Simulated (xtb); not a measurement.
**GFN1-xTB run of C2H8S2Si (Si(SH)2Me2)**

What is the vertical singlet–triplet gap of C2H8S2Si (Si(SH)2Me2) at GFN1-xTB? 

Program for the calculation: xtb 6.7.1.

16 further runs of the same task are left out: 16 set aside as unsound or not needed.

## 1. The molecule

C2H8S2Si: 13 atoms, total charge 0, spin state singlet. SMILES: `C[Si](C)(S)S`. The shape is that of a GFN2-xTB optimisation. This is one conformer, not always the lowest.

Bond lengths: Si1–S2 2.176 Å, Si1–S4 2.176 Å, Si1–C6 1.896 Å, Si1–C10 1.896 Å, S2–H3 1.324 Å, S4–H5 1.325 Å, C6–H7 1.087 Å, C6–H8 1.086 Å, C6–H9 1.086 Å, C10–H11 1.086 Å, C10–H12 1.087 Å, C10–H13 1.085 Å. Some angles: S2–Si1–S4 109.5°, S2–Si1–C6 105.7°, S2–Si1–C10 110.7°, S4–Si1–C6 110.7°, S4–Si1–C10 105.7°, C6–Si1–C10 114.5°, Si1–S2–H3 96.1°, Si1–S4–H5 96.1°, Si1–C6–H7 111.4°, Si1–C6–H8 110.6°.

## 2. Energy and forces at GFN1-xTB

coord

```
$coord angs
     0.1881900    -0.0015000     0.1336300  Si
     0.1885400     0.0632200     2.3083800  S
     0.9399900    -1.0133400     2.4809700  H
     2.2391000    -0.0814000    -0.5893400  S
     2.6623300     0.9862800     0.0704300  H
    -0.6584900     1.5992800    -0.4272700  C
    -0.1883400     2.4727800     0.0170800  H
    -1.7031400     1.6035400    -0.1317700  H
    -0.6122800     1.7072500    -1.5069500  H
    -0.6373300    -1.5895700    -0.4907800  C
    -1.6474100    -1.6815000    -0.1025500  H
    -0.0802700    -2.4720400    -0.1869600  H
    -0.6909100    -1.5929800    -1.5748900  H
$end
```

Run with:

```console
$ xtb coord --chrg 0 --grad --gfn 1 | tee run.log
```

Standard output:

```text
* xtb version 6.7.1
[...]
          :  # basis functions                  54          :
[...]
          :  # electrons                        32          :
[...]
          :  Hamiltonian                  GFN1-xTB          :
[...]
          :  net charge                          0          :
          :  unpaired electrons                  0          :
[...]
   *** convergence criteria satisfied after 9 iterations ***
[...]
         ::                     SUMMARY                     ::
         :::::::::::::::::::::::::::::::::::::::::::::::::::::
         :: total energy             -17.879184863476 Eh    ::
         :: gradient norm              0.051340007073 Eh/a0 ::
         :: HOMO-LUMO gap              6.714800774844 eV    ::
         ::.................................................::
         :: SCC energy               -18.037440088013 Eh    ::
         :: -> electrostatic           0.013140683880 Eh    ::
         :: repulsion energy           0.164418158158 Eh    ::
         :: dispersion energy         -0.006162933621 Eh    ::
         :: halogen bond corr.         0.000000000000 Eh    ::
         :: add. restraining           0.000000000000 Eh    ::
         :: total charge              -0.000000000000 e     ::
         :::::::::::::::::::::::::::::::::::::::::::::::::::::
[...]
        16        2.0000           -0.3952937             -10.7565 (HOMO)
        17                         -0.1485293              -4.0417 (LUMO)
[...]
     #   Z sym  total        # sym  WBO       # sym  WBO       # sym  WBO
 ---------------------------------------------------------------------------
     1  14 Si   4.809 --     2 S    1.220     4 S    1.219    10 C    1.014
                             6 C    1.014
     2  16 S    2.277 --     1 Si   1.220     3 H    0.931
     3   1 H    0.991 --     2 S    0.931
     4  16 S    2.276 --     1 Si   1.219     5 H    0.931
     5   1 H    0.991 --     4 S    0.931
     6   6 C    3.957 --     1 Si   1.014     8 H    0.949     9 H    0.948
                             7 H    0.947
     7   1 H    1.002 --     6 C    0.947
     8   1 H    1.000 --     6 C    0.949
     9   1 H    1.003 --     6 C    0.948
    10   6 C    3.957 --     1 Si   1.014    13 H    0.949    11 H    0.948
                            12 H    0.947
[...]
          | TOTAL ENERGY              -17.879184863476 Eh   |
          | GRADIENT NORM               0.051340007073 Eh/α |
          | HOMO-LUMO GAP               6.714800774844 eV   |
           -------------------------------------------------
[...]
```

Standard error:

```text
normal termination of xtb
```

Wall time 0.038 s (1 thread of Intel Xeon 6975P-C (Granite Rapids), shared host).

## 3. The triplet, same level

input.inp

```
$chrg 0
$spin 2
$end
```

start.xyz

```xyz
13
C2H8S2Si
Si     0.18819000    -0.00150000     0.13363000
S      0.18854000     0.06322000     2.30838000
H      0.93999000    -1.01334000     2.48097000
S      2.23910000    -0.08140000    -0.58934000
H      2.66233000     0.98628000     0.07043000
C     -0.65849000     1.59928000    -0.42727000
H     -0.18834000     2.47278000     0.01708000
H     -1.70314000     1.60354000    -0.13177000
H     -0.61228000     1.70725000    -1.50695000
C     -0.63733000    -1.58957000    -0.49078000
H     -1.64741000    -1.68150000    -0.10255000
H     -0.08027000    -2.47204000    -0.18696000
H     -0.69091000    -1.59298000    -1.57489000
```

Run with:

```console
$ xtb start.xyz -I input.inp --gfn 1 --grad --json --parallel 1 | tee xtb.out
```

Standard output:

```text
* xtb version 6.7.1
[...]
          :  # basis functions                  54          :
[...]
          :  # electrons                        32          :
[...]
          :  Hamiltonian                  GFN1-xTB          :
[...]
          :  net charge                          0          :
          :  unpaired electrons                  2          :
[...]
   *** convergence criteria satisfied after 21 iterations ***
[...]
         ::                     SUMMARY                     ::
         :::::::::::::::::::::::::::::::::::::::::::::::::::::
         :: total energy             -17.627634689605 Eh    ::
         :: gradient norm              0.047066029722 Eh/a0 ::
         :: HOMO-LUMO gap              0.083138071193 eV    ::
         ::.................................................::
         :: SCC energy               -17.785889914143 Eh    ::
         :: -> electrostatic           0.007093275917 Eh    ::
         :: repulsion energy           0.164418158158 Eh    ::
         :: dispersion energy         -0.006162933621 Eh    ::
         :: halogen bond corr.         0.000000000000 Eh    ::
         :: add. restraining           0.000000000000 Eh    ::
         :: total charge               0.000000000000 e     ::
         :::::::::::::::::::::::::::::::::::::::::::::::::::::
[...]
        17        0.8321           -0.1519900              -4.1359 (HOMO)
        18        0.1659           -0.1489347              -4.0527 (LUMO)
[...]
     #   Z sym  total        # sym  WBO       # sym  WBO       # sym  WBO
 ---------------------------------------------------------------------------
     1  14 Si   4.622 --     4 S    1.164     2 S    1.163    10 C    0.966
                             6 C    0.966
     2  16 S    2.594 --     1 Si   1.163     3 H    0.910     4 S    0.348
     3   1 H    0.993 --     2 S    0.910
     4  16 S    2.594 --     1 Si   1.164     5 H    0.910     2 S    0.348
     5   1 H    0.992 --     4 S    0.910
     6   6 C    3.966 --     1 Si   0.966     7 H    0.951     9 H    0.951
                             8 H    0.946
     7   1 H    1.006 --     6 C    0.951
     8   1 H    1.023 --     6 C    0.946
     9   1 H    1.003 --     6 C    0.951
    10   6 C    3.966 --     1 Si   0.966    12 H    0.951    11 H    0.950
                            13 H    0.946
[...]
          | TOTAL ENERGY              -17.627634689605 Eh   |
          | GRADIENT NORM               0.047066029722 Eh/α |
          | HOMO-LUMO GAP               0.083138071193 eV   |
           -------------------------------------------------
[...]
```

Standard error:

```text
normal termination of xtb
```

Run time: 0.059 s. Hardware: 1 thread of Intel Xeon 6975P-C (Granite Rapids), shared host.

## 4. Outcome

Level: GFN1-xTB.

| quantity | value |
| --- | --- |
| singlet: total energy | -17.87918 Eh |
| singlet: dipole moment | 0.77 D |
| singlet: HOMO energy | -10.76 eV |
| singlet: LUMO energy | -4.04 eV |
| singlet: HOMO–LUMO gap | 6.71 eV |
| singlet: dispersion energy | -16.18 kJ/mol |
| singlet: largest force on an atom | 2.071 eV/Å |
| triplet: total energy | -17.62763 Eh |
| triplet: dipole moment | 0.39 D |
| triplet: HOMO energy (partly filled) | -4.14 eV |
| triplet: LUMO energy | -4.05 eV |
| triplet: dispersion energy | -16.18 kJ/mol |
| triplet: largest force on an atom | 1.285 eV/Å |
| vertical energy of the triplet above the singlet | 6.845 eV |

What this shows: The method runs without spin polarisation, so open shells lack the exchange term that lowers high spin: such gaps come out too high and can have the wrong sign. The largest force (singlet) is 2.07 eV/Å: the shape isn't a stationary point for this species at this level. At this shape the triplet lies 6.85 eV (158 kcal/mol) above the singlet.
